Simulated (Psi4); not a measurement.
# B3LYP/def2-TZVP (density fitting with cc-pvtz-jkfit, sweep point 4) run of C2H5AlN2 (SMILES C#[C][Al]([NH2])[NH2])

Aim: the vertical ionisation energy of C2H5AlN2 at B3LYP/def2-TZVP (density fitting with cc-pvtz-jkfit, sweep point 4), from 2 runs. 

Program for the calculation: Psi4 1.11.

6 further runs of the same task are left out: 4 that didn't finish, 2 set aside as unsound or not needed. Runs told in other sessions of the task aren't counted.

## 1. The molecule

C2H5AlN2: 10 atoms, total charge 0, spin state singlet. As SMILES, `C#[C][Al]([NH2])[NH2]`. The shape is that of a PBE0-D4/def2-TZVP optimisation.

Bond lengths: C1–C2 1.210 Å, C2–Al3 1.908 Å, Al3–N4 1.763 Å, Al3–N5 1.763 Å, C1–H6 1.067 Å, N4–H7 1.006 Å, N4–H8 1.006 Å, N5–H9 1.006 Å, N5–H10 1.006 Å. Some angles: C1–C2–Al3 180.0°, C2–Al3–N4 118.9°, C2–Al3–N5 118.9°, N4–Al3–N5 122.2°, C2–C1–H6 180.0°, Al3–N4–H7 126.4°, Al3–N4–H8 123.3°, Al3–N5–H9 123.3°, Al3–N5–H10 126.4°, H7–N4–H8 110.4°.

## 2. The energy at B3LYP/def2-TZVP (density fitting with cc-pvtz-jkfit, sweep point 4)

c2h5aln2.py

```python
import psi4

psi4.set_memory('1600 MB')
psi4.set_num_threads(1)
psi4.core.set_output_file('output.dat', False)

mol = psi4.geometry("""
0 1
C     -2.368100     1.221100     0.873300
C     -1.345900     0.693600     0.497800
Al     0.265700    -0.138000    -0.094200
N      0.247600    -1.861100    -0.467000
N      1.722400     0.842900    -0.249900
H     -3.269100     1.686000     1.204200
H      1.027400    -2.410800    -0.785900
H     -0.574800    -2.435200    -0.383700
H      1.750000     1.827100    -0.041300
H      2.627700     0.523400    -0.550300
symmetry c1
""")

psi4.set_options({
    'basis': 'def2-TZVP',
    'reference': 'rks',
    'puream': True,
    'scf_type': 'df',
    'dft_radial_points': 99,
    'dft_spherical_points': 590,
    'df_basis_scf': 'cc-pvtz-jkfit',
})

result = psi4.energy('b3lyp')
print('E =', round(result, 9))
```

The run is started by

```bash
$ python c2h5aln2.py
```

output.dat, cut to the lines that bear on the results:

```text
[...]
  Running in c1 symmetry.
[...]
  Nuclear repulsion =  183.107231259528220
[...]
  Multiplicity = 1
[...]
  Nalpha       = 22
  Nbeta        = 22
[...]
    Number of basis functions: 191
[...]
   @DF-RKS iter   1:  -430.39866787078796   -2.93424e-01   7.61797e-03 ADIIS/DIIS
[...]
   @DF-RKS iter   9:  -431.29961944915965   -7.18918e-08   2.94705e-07 DIIS
[...]
    Orbital Energies [Eh]
    ---------------------
    Doubly Occupied:
       1A    -55.995261     2A    -14.278159     3A    -14.278153
       4A    -10.168107     5A    -10.147578     6A     -4.106463
       7A     -2.663040     8A     -2.657609     9A     -2.656690
      10A     -0.826212    11A     -0.817723    12A     -0.735098
      13A     -0.538414    14A     -0.479657    15A     -0.470481
      16A     -0.456099    17A     -0.382985    18A     -0.375057
      19A     -0.291015    20A     -0.283753    21A     -0.267580
      22A     -0.248398
[...]
  @DF-RKS Final Energy:  -431.29961944915965
   => Energetics <=
    Nuclear Repulsion Energy =            183.1072312595282199
    One-Electron Energy =                -956.3361840585864684
    Two-Electron Energy =                 378.5264273647715072
    DFT Exchange-Correlation Energy =     -36.5970940148729298
    Empirical Dispersion Energy =           0.0000000000000000
    VV10 Nonlocal Energy =                  0.0000000000000000
    Total Energy =                       -431.2996194491596498
[...]
 Multipole Moments:
 ------------------------------------------------------------------------------------
     Multipole            Electronic (a.u.)      Nuclear  (a.u.)        Total (a.u.)
 ------------------------------------------------------------------------------------
 L = 1.  Multiply by 2.5417464519 to convert [e a0] to [Debye]
 Dipole X            :         -1.2709968            1.5795629            0.3085661
 Dipole Y            :          0.6554373           -0.8146563           -0.1592190
 Dipole Z            :          0.4671307           -0.5806698           -0.1135391
 Magnitude           :                                                    0.3653147
[...]
```

The script printed:

```text
E = -431.299619449
```

Wall time 32 s (1 thread of AMD EPYC 7B13 (Zen 3), shared host); peak memory 1.1 GiB.

## 3. The doublet cation

calc.py

```python
import psi4

psi4.set_memory(1600000000)
psi4.set_num_threads(1)
psi4.core.set_output_file('c2h5aln2.out', False)

geom = psi4.geometry("""
1 2
C     -2.368100     1.221100     0.873300
C     -1.345900     0.693600     0.497800
Al     0.265700    -0.138000    -0.094200
N      0.247600    -1.861100    -0.467000
N      1.722400     0.842900    -0.249900
H     -3.269100     1.686000     1.204200
H      1.027400    -2.410800    -0.785900
H     -0.574800    -2.435200    -0.383700
H      1.750000     1.827100    -0.041300
H      2.627700     0.523400    -0.550300
symmetry c1
""")

options = {'reference': 'uks', 'puream': True, 'scf_type': 'df', 'dft_radial_points': 99, 'dft_spherical_points': 590, 'df_basis_scf': 'cc-pvtz-jkfit', 'maxiter': 100}
psi4.set_options(options)

e = psi4.energy('b3lyp/def2-TZVP')
print('E =', round(e, 9))
for k, v in sorted(psi4.core.scalar_variables().items()):
    print(f'{k:45s} {v:18.10f}')
```

The run is started by

```bash
$ python calc.py
```

c2h5aln2.out, cut to the lines that bear on the results:

```text
[...]
  Running in c1 symmetry.
[...]
  Nuclear repulsion =  183.107231259528220
[...]
  Multiplicity = 2
[...]
  Nalpha       = 22
  Nbeta        = 21
[...]
    Number of basis functions: 191
[...]
   @DF-UKS iter   1:  -430.39057569172860   -2.85332e-01   6.01167e-03 DIIS/ADIIS
[...]
   @DF-UKS iter  12:  -430.96700310169808   -5.88415e-07   6.80784e-07 DIIS
[...]
   @S^2 Observed:                7.679401584E-01
[...]
    Orbital Energies [Eh]
    ---------------------
    Alpha Occupied:
       1A    -56.223431     2A    -14.565113     3A    -14.565035
       4A    -10.328240     5A    -10.303760     6A     -4.334826
       7A     -2.891112     8A     -2.886237     9A     -2.884735
      10A     -1.100288    11A     -1.092468    12A     -0.888887
      13A     -0.734315    14A     -0.725753    15A     -0.707284
      16A     -0.675940    17A     -0.646525    18A     -0.561496
      19A     -0.558619    20A     -0.542536    21A     -0.438264
      22A     -0.437798
    Alpha Virtual:
      23A     -0.197259    24A     -0.193641    25A     -0.163423
[...]
  @DF-UKS Final Energy:  -430.96700310169808
   => Energetics <=
    Nuclear Repulsion Energy =            183.1072312595282199
    One-Electron Energy =                -946.6477972927791598
    Two-Electron Energy =                 368.9160434620221167
    DFT Exchange-Correlation Energy =     -36.3424805304693166
    Empirical Dispersion Energy =           0.0000000000000000
    VV10 Nonlocal Energy =                  0.0000000000000000
    Total Energy =                       -430.9670031016980829
  UHF NO Occupations:
  HONO-2 :   20  A 1.9996775
  HONO-1 :   21  A 1.9919152
[...]
 Multipole Moments:
 ------------------------------------------------------------------------------------
     Multipole            Electronic (a.u.)      Nuclear  (a.u.)        Total (a.u.)
 ------------------------------------------------------------------------------------
 L = 1.  Multiply by 2.5417464519 to convert [e a0] to [Debye]
 Dipole X            :          0.0357302            1.5795629            1.6152931
 Dipole Y            :         -0.0170138           -0.8146563           -0.8316701
 Dipole Z            :         -0.0124365           -0.5806698           -0.5931063
 Magnitude           :                                                    1.9111834
[...]
```

Standard output:

```text
E = -430.967003102
CURRENT ENERGY                                   -430.9670031017
CURRENT REFERENCE ENERGY                         -430.9670031017
DD SOLVATION ENERGY                                 0.0000000000
DFT FUNCTIONAL TOTAL ENERGY                      -430.9670031017
DFT TOTAL ENERGY                                 -430.9670031017
DFT VV10 ENERGY                                     0.0000000000
DFT XC ENERGY                                     -36.3424805305
GRID ELECTRONS ALPHA                               21.9999997499
GRID ELECTRONS BETA                                20.9999996621
GRID ELECTRONS TOTAL                               42.9999994120
NUCLEAR REPULSION ENERGY                          183.1072312595
ONE-ELECTRON ENERGY                              -946.6477972928
PCM POLARIZATION ENERGY                             0.0000000000
PE ENERGY                                           0.0000000000
SCF ITERATION ENERGY                             -430.9670031017
SCF ITERATIONS                                     12.0000000000
SCF TOTAL ENERGY                                 -430.9670031017
TWO-ELECTRON ENERGY                               368.9160434620
XC GRID RADIAL POINTS                              99.0000000000
XC GRID SPHERICAL POINTS                          590.0000000000
XC GRID TOTAL POINTS                           555837.0000000000
```

Run time: 67 s. Hardware: 1 thread of AMD EPYC 7B13 (Zen 3), shared host; peak memory 1.1 GiB.

## 4. Summary of results

Level: B3LYP/def2-TZVP (density fitting with cc-pvtz-jkfit, sweep point 4).

```
                                          quantity          value
                    singlet C2H5AlN2: total energy  -431.29962 Eh
                   singlet C2H5AlN2: dipole moment         0.93 D
                     singlet C2H5AlN2: HOMO energy       -6.76 eV
                     singlet C2H5AlN2: LUMO energy       -0.34 eV
                   singlet C2H5AlN2: HOMO–LUMO gap        6.42 eV
                      doublet cation: total energy  -430.96700 Eh
doublet cation: HOMO energy (highest over α and β)      -11.87 eV
 doublet cation: LUMO energy (lowest over α and β)      -11.37 eV
                              doublet cation: ⟨S²⟩          0.768
vertical ionisation energy (to the doublet cation)       9.051 eV
```

Removing an electron at fixed nuclei costs 9.05 eV (873 kJ/mol). The negative HOMO energy of the first species, 6.76 eV, lies 2.29 eV below that difference.
